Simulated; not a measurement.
**Hf2As: what a guessed cell relaxes into**

Where does this trial cell of Hf2As go when cell and atoms are let free?

Program: an electronic-structure code. Level of theory: DFT PBE, scalar-relativistic, plane waves, PAW. These are calculated values, not measurements.

### Step 1. Starting point

It takes space group Fm-3m (No. 225, cubic). The conventional cell has a = 6.612 Å, b = 6.612 Å, c = 6.612 Å, α = 90.00°, β = 90.00°, γ = 90.00°. Hf (site symmetry -43m) has 4 As at 2.86 Å as nearest neighbours. Around As (site symmetry m-3m) lie 8 Hf at 2.86 Å.

As a file:

```cif
data_structure
_symmetry_space_group_name_H-M 'P 1'
_symmetry_Int_Tables_number 1
_cell_length_a 4.6757
_cell_length_b 4.6757
_cell_length_c 4.6757
_cell_angle_alpha 60.000
_cell_angle_beta 60.000
_cell_angle_gamma 60.000
_cell_volume 72.28
loop_
_atom_site_label
_atom_site_type_symbol
_atom_site_fract_x
_atom_site_fract_y
_atom_site_fract_z
_atom_site_occupancy
Hf1 Hf 0.25000 0.25000 0.25000 1
Hf2 Hf 0.75000 0.75000 0.75000 1
As1 As 0.50000 0.50000 0.50000 1
```

A structure generator made this guess: random cell by space group and Wyckoff sites (Fm-3m, No. 225). Lengths come from tabulated atomic sizes and are only a guess.

### Step 2. Probe: one point on a coarse mesh

File input.yaml:

```yaml
crystal:
  lattice:
    - [0.0, 3.30624253, 3.30624253]
    - [3.30624253, 0.0, 3.30624253]
    - [3.30624253, 3.30624253, 0.0]
  atoms:
    - { symbol: Hf, position: [0.25, 0.25, 0.25] }
    - { symbol: Hf, position: [0.75, 0.75, 0.75] }
    - { symbol: As, position: [0.5, 0.5, 0.5] }
basis:
  ecutwfc: 420
kpoints:
  mp_grid: { grid: [4, 4, 4] }
hamiltonian:
  xc: pbe
scf:
  occupations: { method: gaussian, width: 0.1 }
  lower_state_search: "off"
output:
  forces: true
  stress: true
  eigenvalues: true
```

Command:

```bash
dft run input.yaml --threads 1 --pin off --max-ram 2048MiB --backend cpu --events-out ev --progress --plain --runs-dir out
```

What it wrote, cut to the lines that bear on the results:

```text
Warning: RAYON_NUM_THREADS=1 ignored (pool sized by the plan → 1); use --threads N
[...]
Pseudopotentials: kind: paw
Pseudopotential: Hf, paw, valence charge 26, recommended cutoff 420 eV (normal), Hf.paw
Pseudopotential: As, paw, valence charge 15, recommended cutoff 420 eV (normal), As.paw
Functional definition: PBE
[...]
Crystal: 3 atoms, lattice volume = 72.283 Å³
Basis set: ecut = 420 eV, 1411 PW (Γ), exchange–correlation on 64×64×64 points (8 copies of the dense FFT grid, shifted against one another)
Bands: 41, of which v1, the nominal top of the filled ones, is band 34 counted from 1 (33 counted from 0)
Symmetry: 48 space group operations
Space group: Fm-3m (ITA 225), of the structure as read, at distance tolerance 4.2e-5 Å
k-points: 8 of 64
[...]
SCF iter   1: F=—  HF=-36299.462480 eV  |F-HF|=—  |Δ(HF+E_count)|=         —  Δρ=5.99e-3  dr2=3.04e-2  ethr=1.77e-3  ⟨swp⟩=4.9  Hψ=1008  notcnv=0
[...]
SCF iter   9: F=-36299.457478 eV  HF=-36299.457478 eV  |F-HF|=3.22e-9  |Δ(HF+E_count)|=   5.97e-8  Δρ=3.24e-6  dr2=5.18e-9  ethr=1.49e-10  ⟨swp⟩=10.0  Hψ=1445  notcnv=0
[...]
SCF converged after 9 iterations
Free energy (F): -36299.457478 eV
[...]
E sigma→0 (E₀):  -36299.450469 eV
Entropy (-TS):   -0.014018 eV (-4.673 meV/atom)
Fermi energy:    15.365977 eV
[...]
--- Forces (eV/Å), atoms counted from 1 ---
  atom   1  Hf     0.00000000    -0.00000000     0.00000000
  atom   2  Hf     0.00000000     0.00000000     0.00000000
  atom   3  As    -0.00000000     0.00000000    -0.00000000
[...]
--- Stress (GPa, compression-positive) ---
      -11.283348       0.000000      -0.000000
        0.000000     -11.283348      -0.000000
        0.000000       0.000000     -11.283348
  P = ⅓ Tr σ = -11.2833 GPa (-112.833 kbar)
--- Band table (eV; the first three rows and the last of 8) ---
[...]
```

Wall time 2 s (1 thread of Arm Neoverse V1, shared host); peak memory 0.32 GiB.

From the probe: pressure -11.3 GPa, largest force 0.00 eV/Å, gap on this mesh none (metal). A guess like this is first relaxed loosely on the coarse mesh.

### Step 3. Coarse relaxation

Changes to input.yaml since step 2:

```diff
@@ -22 +22,6 @@
   eigenvalues: true
+relax:
+  adjacent_minimum: "off"
+  f_tol: 0.04
+  max_steps: 70
+  cell: { stress_tol: 0.4 }
```

Command:

```bash
dft run input.yaml --threads 1 --pin off --max-ram 2048MiB --backend cpu --events-out ev --progress --plain --runs-dir out
```

What it wrote:

```text
Warning: RAYON_NUM_THREADS=1 ignored (pool sized by the plan → 1); use --threads N
Engine: dft, aarch64-unknown-linux-gnu
[... 4 set-up lines as earlier in the session ...]
  parameter kappa = 0.804
  parameter beta = 0.06672455060314922
  exchange = pbe_x(kappa = kappa, mu = beta*pi^2/3)
  correlation = pbe_c(beta = beta)
Crystal: 3 atoms, lattice volume = 72.283 Å³
Basis set: ecut = 420 eV, 1411 PW (Γ), exchange–correlation on 64×64×64 points (8 copies of the dense FFT grid, shifted against one another)
Bands: 41, of which v1, the nominal top of the filled ones, is band 34 counted from 1 (33 counted from 0)
[... 2 set-up lines as earlier in the session ...]
k-points: 8 of 64
Non-local potential: Hf, projectors of the file, l = 0: 3, l = 1: 2, l = 2: 2, l = 3: 3
Non-local potential: As, projectors of the file, l = 0: 2, l = 1: 2, l = 2: 3, l = 3: 1
PAW form: soft (Blöchl's): semilocal exchange-correlation on the pseudo side does not see the compensation charge
PAW one-centre angular grid: Hf, 590 points (default); XC on 64 Gauss nodes
PAW one-centre angular grid: As, 590 points (default); XC on 64 Gauss nodes
Initial density: superposition of atomic densities (neutral atoms: chi_scale 0, normalization atom), corrected by the library's trained network
Initial wavefunctions: pseudopotential atomic-orbital guess
Functional: x = pbe(κ = 0.804, μ = 0.2195149727645171), c = pbe(β = 0.06672455060314922)
SCF iter   1: F=—  HF=-36299.462480 eV  |F-HF|=—  |Δ(HF+E_count)|=         —  Δρ=5.99e-3  dr2=3.04e-2  ethr=1.77e-3  ⟨swp⟩=4.9  Hψ=1008  notcnv=0
preconditioner: auto → Kerker (q_TF=auto, 2.694 Å⁻¹)  [metal: Δε(μ)=0.079 eV  Ē_g=17.003 eV  σ=0.100 eV  W_gap=0.37  n_scr=26 (ndim 8)  ℏωp=31.8 eV  f_vac=0.007  D(μ)=2.84/eV (n_scr^D=14)]
SCF iter   2: F=—  HF=-36299.458946 eV  |F-HF|=—  |Δ(HF+E_count)|=   3.53e-3  Δρ=3.58e-3  dr2=1.08e-2  ethr=4.53e-5  ⟨swp⟩=1.9  Hψ=432  notcnv=0
SCF iter   3: F=—  HF=-36299.457955 eV  |F-HF|=—  |Δ(HF+E_count)|=   9.91e-4  Δρ=8.72e-4  dr2=7.57e-4  ethr=1.62e-5  ⟨swp⟩=2.0  Hψ=565  notcnv=0
SCF iter   4: F=—  HF=-36299.457455 eV  |F-HF|=—  |Δ(HF+E_count)|=   5.00e-4  Δρ=5.16e-4  dr2=1.81e-4  ethr=1.13e-6  ⟨swp⟩=2.0  Hψ=583  notcnv=0
SCF iter   5: F=—  HF=-36299.457485 eV  |F-HF|=—  |Δ(HF+E_count)|=   3.06e-5  Δρ=1.84e-4  dr2=4.73e-5  ethr=2.71e-7  ⟨swp⟩=2.0  Hψ=530  notcnv=0
SCF iter   6: F=—  HF=-36299.457478 eV  |F-HF|=—  |Δ(HF+E_count)|=   6.80e-6  Δρ=9.48e-5  dr2=1.27e-5  ethr=7.06e-8  ⟨swp⟩=2.0  Hψ=559  notcnv=0
SCF iter   7: F=—  HF=-36299.457479 eV  |F-HF|=—  |Δ(HF+E_count)|=   3.48e-7  Δρ=4.64e-5  dr2=3.79e-6  ethr=1.90e-8  ⟨swp⟩=2.5  Hψ=595  notcnv=0
SCF iter   8: F=—  HF=-36299.457478 eV  |F-HF|=—  |Δ(HF+E_count)|=   5.69e-7  Δρ=1.27e-5  dr2=2.40e-7  ethr=5.66e-9  ⟨swp⟩=2.1  Hψ=446  notcnv=0
SCF iter   9: F=-36299.457478 eV  HF=-36299.457478 eV  |F-HF|=3.22e-9  |Δ(HF+E_count)|=   5.97e-8  Δρ=3.24e-6  dr2=5.18e-9  ethr=1.49e-10  ⟨swp⟩=10.0  Hψ=1445  notcnv=0
SCF 1 converged in 9 iterations: F = -36299.457478 eV  dr2 = 5.18e-9
relax step   1: F+E_penalty+E_count = -36299.45747810 eV  Δ(F+E_penalty+E_count) = +0.000e0 eV  max|allowed force component| = 6.168e-18 eV/Å  Δτ_max = 0.0000 Å  P = -11.283 GPa  Ω = 72.283 Å³  (9 SCF iters, dr2 threshold 1.00e-7 eV, accepted)
Crystal: 3 atoms, lattice volume = 62.218 Å³
Basis set: ecut = 420 eV, 1243 PW (Γ), exchange–correlation on 64×64×64 points (8 copies of the dense FFT grid, shifted against one another)
Initial density: handed on by an earlier stage of this run
Initial wavefunctions: those handed on with the density
iter 1 solved again at ethr=9.32e-5 eV; its pass at ethr=3.10e-3 eV (dr2=6.25e-2 eV) is discarded
SCF iter   1: F=—  HF=-36299.823012 eV  |F-HF|=—  |Δ(HF+E_count)|=         —  Δρ=8.53e-3  dr2=6.25e-2  ethr=9.32e-5  ⟨swp⟩=1.2  Hψ=1625  notcnv=0
preconditioner: auto → none  [insulator: Δε(μ)=0.277 eV  Ē_g=20.606 eV  σ=0.100 eV  W_gap=0.76  n_scr=14 (ndim 8)  ℏωp=37.4 eV  f_vac=0.002  D(μ)=1.23/eV (n_scr^D=8)  ε∞_Penn≈4.3]
SCF iter   2: F=—  HF=-36299.802688 eV  |F-HF|=—  |Δ(HF+E_count)|=   2.03e-2  Δρ=3.01e-3  dr2=4.94e-3  ethr=9.32e-5  ⟨swp⟩=2.0  Hψ=456  notcnv=0
SCF iter   3: F=—  HF=-36299.801269 eV  |F-HF|=—  |Δ(HF+E_count)|=   1.42e-3  Δρ=6.26e-4  dr2=1.70e-4  ethr=7.37e-6  ⟨swp⟩=2.0  Hψ=595  notcnv=0
SCF iter   4: F=—  HF=-36299.801276 eV  |F-HF|=—  |Δ(HF+E_count)|=   7.08e-6  Δρ=2.15e-4  dr2=1.44e-5  ethr=2.53e-7  ⟨swp⟩=2.0  Hψ=580  notcnv=0
SCF iter   5: F=—  HF=-36299.801283 eV  |F-HF|=—  |Δ(HF+E_count)|=   6.67e-6  Δρ=9.48e-5  dr2=2.99e-6  ethr=2.15e-8  ⟨swp⟩=2.2  Hψ=598  notcnv=0
SCF iter   6: F=—  HF=-36299.801283 eV  |F-HF|=—  |Δ(HF+E_count)|=   1.89e-7  Δρ=2.07e-5  dr2=1.14e-7  ethr=4.48e-10  ⟨swp⟩=4.2  Hψ=1660  notcnv=0
SCF iter   7: F=-36299.801283 eV  HF=-36299.801283 eV  |F-HF|=2.95e-9  |Δ(HF+E_count)|=   6.06e-8  Δρ=3.92e-6  dr2=4.77e-9  ethr=1.70e-10  ⟨swp⟩=5.6  Hψ=1334  notcnv=0
SCF 2 converged in 7 iterations: F = -36299.801283 eV  dr2 = 4.77e-9
relax step   2: F+E_penalty+E_count = -36299.80128309 eV  Δ(F+E_penalty+E_count) = -3.438e-1 eV  max|allowed force component| = 1.927e-17 eV/Å  Δτ_max = 0.0000 Å  P = +2.647 GPa  Ω = 62.218 Å³  energy of the carried Pulay correction = +1.852e-3 eV  (7 SCF iters, dr2 threshold 3.00e-7 eV, accepted)
Crystal: 3 atoms, lattice volume = 63.908 Å³
iter 1 solved again at ethr=2.88e-6 eV; its pass at ethr=3.10e-3 eV (dr2=1.93e-3 eV) is discarded
SCF iter   1: F=—  HF=-36299.811229 eV  |F-HF|=—  |Δ(HF+E_count)|=         —  Δρ=1.42e-3  dr2=1.93e-3  ethr=2.88e-6  ⟨swp⟩=1.5  Hψ=1447  notcnv=0
preconditioner: auto → none  [insulator: Δε(μ)=0.256 eV  Ē_g=20.630 eV  σ=0.100 eV  W_gap=0.76  n_scr=14 (ndim 8)  ℏωp=36.9 eV  f_vac=0.010  D(μ)=1.27/eV (n_scr^D=8)  ε∞_Penn≈4.2]
SCF iter   2: F=—  HF=-36299.810626 eV  |F-HF|=—  |Δ(HF+E_count)|=   6.02e-4  Δρ=4.98e-4  dr2=1.71e-4  ethr=2.88e-6  ⟨swp⟩=2.0  Hψ=387  notcnv=0
SCF iter   3: F=—  HF=-36299.810578 eV  |F-HF|=—  |Δ(HF+E_count)|=   4.84e-5  Δρ=1.07e-4  dr2=5.24e-6  ethr=2.55e-7  ⟨swp⟩=2.0  Hψ=595  notcnv=0
SCF iter   4: F=—  HF=-36299.810578 eV  |F-HF|=—  |Δ(HF+E_count)|=   1.37e-7  Δρ=3.13e-5  dr2=2.71e-7  ethr=7.82e-9  ⟨swp⟩=2.0  Hψ=580  notcnv=0
iter 5 did not close the SCF: its close was put off for the readings that it lacked (scf_convergence_deferred on its scf_iter line)
SCF iter   5: F=-36299.810578 eV  HF=-36299.810578 eV  |F-HF|=2.36e-7  |Δ(HF+E_count)|=   3.59e-7  Δρ=1.82e-5  dr2=1.21e-7  ethr=4.05e-10  ⟨swp⟩=2.2  Hψ=600  notcnv=0
SCF iter   6: F=-36299.810578 eV  HF=-36299.810578 eV  |F-HF|=1.80e-8  |Δ(HF+E_count)|=   6.84e-8  Δρ=2.39e-6  dr2=2.65e-9  ethr=1.81e-10  ⟨swp⟩=3.2  Hψ=1420  notcnv=0
SCF 3 converged in 6 iterations: F = -36299.810578 eV  dr2 = 2.65e-9
relax step   3: F+E_penalty+E_count = -36299.81057837 eV  Δ(F+E_penalty+E_count) = -9.295e-3 eV  max|allowed force component| = 3.200e-17 eV/Å  Δτ_max = 0.0000 Å  P = -0.743 GPa  Ω = 63.908 Å³  energy of the carried Pulay correction = +1.522e-3 eV  (6 SCF iters, dr2 threshold 3.00e-7 eV, accepted)
Crystal: 3 atoms, lattice volume = 63.522 Å³
iter 1 solved again at ethr=1.98e-7 eV; its pass at ethr=3.10e-3 eV (dr2=1.32e-4 eV) is discarded
SCF iter   1: F=—  HF=-36299.811590 eV  |F-HF|=—  |Δ(HF+E_count)|=         —  Δρ=3.21e-4  dr2=9.69e-5  ethr=1.98e-7  ⟨swp⟩=2.1  Hψ=1375  notcnv=0
preconditioner: auto → none  [insulator: Δε(μ)=0.268 eV  Ē_g=20.626 eV  σ=0.100 eV  W_gap=0.76  n_scr=14 (ndim 8)  ℏωp=37.0 eV  f_vac=0.008  D(μ)=1.26/eV (n_scr^D=8)  ε∞_Penn≈4.2]
SCF iter   2: F=—  HF=-36299.811568 eV  |F-HF|=—  |Δ(HF+E_count)|=   2.20e-5  Δρ=1.11e-4  dr2=8.46e-6  ethr=1.45e-7  ⟨swp⟩=2.0  Hψ=387  notcnv=0
iter 3 did not close the SCF: its close was put off for the readings that it lacked (scf_convergence_deferred on its scf_iter line)
SCF iter   3: F=-36299.811565 eV  HF=-36299.811565 eV  |F-HF|=1.20e-7  |Δ(HF+E_count)|=   2.54e-6  Δρ=2.33e-5  dr2=2.49e-7  ethr=1.26e-8  ⟨swp⟩=2.0  Hψ=595  notcnv=0
iter 4 did not close the SCF: its close was put off for the readings that it lacked (scf_convergence_deferred on its scf_iter line)
SCF iter   4: F=-36299.811565 eV  HF=-36299.811565 eV  |F-HF|=6.08e-9  |Δ(HF+E_count)|=   9.49e-9  Δρ=6.65e-6  dr2=1.30e-8  ethr=3.71e-10  ⟨swp⟩=2.0  Hψ=580  notcnv=0
iter 5 did not close the SCF: its close was put off for the readings that it lacked (scf_convergence_deferred on its scf_iter line)
SCF iter   5: F=-36299.811565 eV  HF=-36299.811565 eV  |F-HF|=1.00e-8  |Δ(HF+E_count)|=   1.45e-8  Δρ=3.96e-6  dr2=5.65e-9  ethr=1.94e-11  ⟨swp⟩=2.2  Hψ=600  notcnv=0
SCF iter   6: F=-36299.811565 eV  HF=-36299.811565 eV  |F-HF|=6.40e-10  |Δ(HF+E_count)|=   2.82e-9  Δρ=5.25e-7  dr2=1.13e-10  ethr=8.43e-12  ⟨swp⟩=2.4  Hψ=1206  notcnv=0
SCF 4 converged in 6 iterations: F = -36299.811565 eV  dr2 = 1.13e-10
relax step   4: F+E_penalty+E_count = -36299.81156508 eV  Δ(F+E_penalty+E_count) = -9.867e-4 eV  max|allowed force component| = 2.313e-17 eV/Å  Δτ_max = 0.0000 Å  P = -0.010 GPa  Ω = 63.522 Å³  energy of the carried Pulay correction = +1.596e-3 eV  (6 SCF iters, dr2 threshold 3.00e-7 eV, accepted)
Basis set: ecut = 420 eV, 1243 PW (Γ), exchange–correlation on 60×60×60 points (8 copies of the dense FFT grid, shifted against one another)
Initial wavefunctions: pseudopotential atomic-orbital guess (no wavefunctions were taken with the density)
iter 1 solved again at ethr=2.06e-8 eV; its pass at ethr=3.10e-3 eV (dr2=1.38e-5 eV) is discarded
SCF iter   1: F=—  HF=-36299.810003 eV  |F-HF|=—  |Δ(HF+E_count)|=         —  Δρ=1.11e-4  dr2=1.07e-6  ethr=2.06e-8  ⟨swp⟩=3.4  Hψ=2027  notcnv=0
preconditioner: auto → none  [insulator: Δε(μ)=0.268 eV  Ē_g=20.629 eV  σ=0.100 eV  W_gap=0.76  n_scr=14 (ndim 8)  ℏωp=37.0 eV  f_vac=0.008  D(μ)=1.26/eV (n_scr^D=8)  ε∞_Penn≈4.2]
SCF iter   2: F=—  HF=-36299.809989 eV  |F-HF|=—  |Δ(HF+E_count)|=   1.48e-5  Δρ=8.41e-5  dr2=2.16e-6  ethr=1.59e-9  ⟨swp⟩=3.0  Hψ=706  notcnv=0
SCF iter   3: F=—  HF=-36299.809988 eV  |F-HF|=—  |Δ(HF+E_count)|=   4.10e-7  Δρ=3.49e-5  dr2=1.52e-7  ethr=1.59e-9  ⟨swp⟩=2.0  Hψ=596  notcnv=0
SCF iter   4: F=—  HF=-36299.809988 eV  |F-HF|=—  |Δ(HF+E_count)|=   2.02e-7  Δρ=1.35e-5  dr2=2.35e-8  ethr=2.26e-10  ⟨swp⟩=2.0  Hψ=492  notcnv=0
iter 5 did not close the SCF: its close was put off for the readings that it lacked (scf_convergence_deferred on its scf_iter line)
SCF iter   5: F=-36299.809988 eV  HF=-36299.809988 eV  |F-HF|=2.04e-9  |Δ(HF+E_count)|=   3.73e-8  Δρ=3.08e-6  dr2=1.32e-9  ethr=3.51e-11  ⟨swp⟩=2.0  Hψ=582  notcnv=0
SCF iter   6: F=-36299.809988 eV  HF=-36299.809988 eV  |F-HF|=4.37e-11  |Δ(HF+E_count)|=   2.29e-9  Δρ=4.05e-7  dr2=2.98e-11  ethr=1.97e-12  ⟨swp⟩=3.1  Hψ=1323  notcnv=0
SCF 5 converged in 6 iterations: F = -36299.809988 eV  dr2 = 2.98e-11
relax step   5: F+E_penalty+E_count = -36299.80998848 eV  Δ(F+E_penalty+E_count) = +1.577e-3 eV  max|allowed force component| = 2.660e-17 eV/Å  Δτ_max = 0.0000 Å  P = -0.012 GPa  Ω = 63.522 Å³  stress off target by 1.25e-2 GPa  SCF on the basis re-selected at this cell (its energy is not comparable with the rows above)  (6 SCF iters)
basis re-selected at this cell: Δ(F+E_penalty+E_count) = +1.577e-3 eV, ΔP = -0.002 GPa vs the last step (what re-selecting the basis moved, of the pressure what is left beyond the Pulay correction that the steps carried, after the strain that the cell walked since its last selection, with what the two solves' SCF thresholds leave and, on support functions, any second-order correction that the steps lacked; it is no measure of the basis error at this ecutwfc). The dense FFT grid was sized anew with the basis: this SCF ran on 30×30×30 points, the steps before it on 32×32×32, so part of this shift can come from that change (see relax.cell in the input reference). This SCF's stress stands 1.25e-2 GPa from its target on what of the cell is left free (relax.cell.stress_tol is 4.00e-1 GPa) and its largest allowed force component is 2.66e-17 eV/Å (relax.f_tol is 4.00e-2 eV/Å): within both
SCF converged after 6 iterations
Free energy (F): -36299.809988 eV
Harris-Foulkes:  -36299.809988 eV  (|F-HF|=4.37e-11)
Internal energy: -36299.803710 eV  (E = F + TS)
E sigma→0 (E₀):  -36299.806849 eV
Entropy (-TS):   -0.006279 eV (-2.093 meV/atom)
Fermi energy:    17.790184 eV
--- Per-component energies (eV) ---
  E_band       = -170.403985
  E_kinetic    = 955.259053
  E_local      = -12387.045493  (includes V_loc(G=0)·N_el)
  E_nonlocal   = -3159.135816
  E_hartree    = 5977.362131
  E_xc         = -679.926492
  E_vxc        = -612.968196  (∫ρ·V_xc dr)
  E_paw        = -15690.490505  (= ΣΔE_a)
  E_vpaw       = 3078.761963  (= ΣTr[D̂ρ^β])
  E_aug_tail   = 0.000005  (compensation charges beyond the density's cutoff)
  E_ewald      = -11315.826592
  E_smearing   = -0.006279  (= −TS)
  E_closure    = 0.000000  (closes the sum)
  Σ components = -36299.809988   (vs F -36299.809988, Δ=0.00e0)
--- Forces (eV/Å), atoms counted from 1 ---
  atom   1  Hf     0.00000000     0.00000000     0.00000000
  atom   2  Hf    -0.00000000    -0.00000000    -0.00000000
  atom   3  As    -0.00000000     0.00000000     0.00000000
  max |Σ_I F_I| component: 4.63e-18 eV/Å
--- Stress (GPa, compression-positive) ---
       -0.012454      -0.000000      -0.000000
       -0.000000      -0.012454       0.000000
       -0.000000       0.000000      -0.012454
  P = ⅓ Tr σ = -0.0125 GPa (-0.125 kbar)
--- Band table (eV; the first three rows and the last of 8) ---
  k-point 0: bands = ["-44.1358", "-44.0730", "-18.2042", "-18.2042", "-18.2042", "-18.1751", "-18.1751", "-12.9759", "-12.9759", "-12.9759", "-12.6499", "-12.6499", "-12.6499", "4.9475", "5.8862", "5.8922", "5.8922", "5.8922", "5.9149", "5.9149", "5.9149", "5.9223", "5.9223", "5.9223", "5.9307", "5.9307", "5.9307", "6.0038", "13.2027", "13.2027", "13.2027", "16.1248", "16.1248", "16.8383", "21.8971", "21.8971", "21.8971", "22.8377", "22.8377", "22.8377", "23.5212"]
  k-point 1: bands = ["-44.1265", "-44.0821", "-18.2034", "-18.2034", "-18.2011", "-18.1752", "-18.1752", "-12.9478", "-12.9328", "-12.9328", "-12.7148", "-12.7018", "-12.7018", "5.3199", "5.8820", "5.8942", "5.8942", "5.8967", "5.9117", "5.9134", "5.9134", "5.9177", "5.9177", "5.9180", "5.9242", "5.9295", "5.9295", "6.0620", "12.5237", "13.5480", "13.5480", "16.6571", "16.6571", "18.6940", "19.6291", "20.3708", "20.3708", "20.7040", "21.2431", "21.2431", "23.9328"]
  k-point 2: bands = ["-44.1042", "-44.1041", "-18.2026", "-18.2026", "-18.1981", "-18.1752", "-18.1752", "-12.8609", "-12.8381", "-12.8300", "-12.8300", "-12.8132", "-12.8132", "5.6608", "5.8675", "5.9000", "5.9000", "5.9020", "5.9020", "5.9023", "5.9067", "5.9083", "5.9222", "5.9222", "5.9243", "5.9255", "5.9255", "6.1999", "12.2452", "13.9599", "13.9599", "17.7395", "17.7395", "18.0199", "18.2696", "19.3075", "19.3075", "19.3494", "19.3494", "22.4867", "24.6709"]
  k-point 7: bands = ["-44.1040", "-44.1040", "-18.2010", "-18.1995", "-18.1995", "-18.1755", "-18.1750", "-13.0954", "-13.0744", "-12.8288", "-12.8288", "-12.5842", "-12.5832", "5.7814", "5.8700", "5.8700", "5.8804", "5.8872", "5.8956", "5.8956", "5.9027", "5.9163", "5.9179", "5.9319", "5.9319", "5.9554", "5.9565", "6.3246", "12.7272", "12.7272", "14.5691", "15.8812", "17.4313", "17.4313", "19.3622", "19.3622", "19.4029", "20.6002", "21.3846", "23.5054", "23.5054"]
--- Relaxed structure (4 steps of the walk, 4 accepted, 1 SCFs on fresh bases) ---
  F+E_penalty+E_count = -36299.80998848 eV   max|allowed force component| = 2.660e-17 eV/Å   (the final SCF, on the basis selected at the relaxed cell)
  cell:  # Å, volume = 63.5224 Å³
    - [-2.9425773477387686e-33, 3.1668846013790635, 3.1668846013790635]
    - [3.1668846013790635, -9.171669671796408e-34, 3.1668846013790635]
    - [3.1668846013790635, 3.1668846013790635, -3.1846075205597437e-34]
  atoms:
    - { symbol: Hf, position: [0.25, 0.25, 0.25] }
    - { symbol: Hf, position: [0.75, 0.75, 0.75] }
    - { symbol: As, position: [0.5, 0.5, 0.5] }
```

Run time: 9.8 s. Hardware: 1 thread of Arm Neoverse V1, shared host; peak memory 0.35 GiB.

Relaxation path:

```
step  energy from step 1 (eV/cell)  largest force component (eV/Å)  pressure (GPa)  volume (Å³)
   1                        0.0000                          0.0000          -11.28        72.28
   2                       -0.3438                          0.0000            2.65        62.22
   3                       -0.3531                          0.0000           -0.74        63.91
   4                       -0.3541                          0.0000           -0.01        63.52
   5                       -0.3525                          0.0000           -0.01        63.52
```

Step 1 is the start. Step 5 repeats the geometry before it on a plane-wave basis chosen anew for that cell, so its energy need not be comparable with the rows above.

Lengths and angles in the start's conventional setting:

|  | before | after | change |
| --- | --- | --- | --- |
| a (Å) | 6.612 | 6.334 | -4.2 % |
| b (Å) | 6.612 | 6.334 | -4.2 % |
| c (Å) | 6.612 | 6.334 | -4.2 % |
| volume (Å³/atom) | 24.09 | 21.17 | -12.1 % |
| shortest distance (Å) | 2.863 | 2.743 | -4.2 % |
| space group (0.01 Å) | Fm-3m | Fm-3m | same |

The run keeps the 48 symmetry operations of the start, so it could not have lowered the symmetry.

(Part 1 of 2 ends here.)
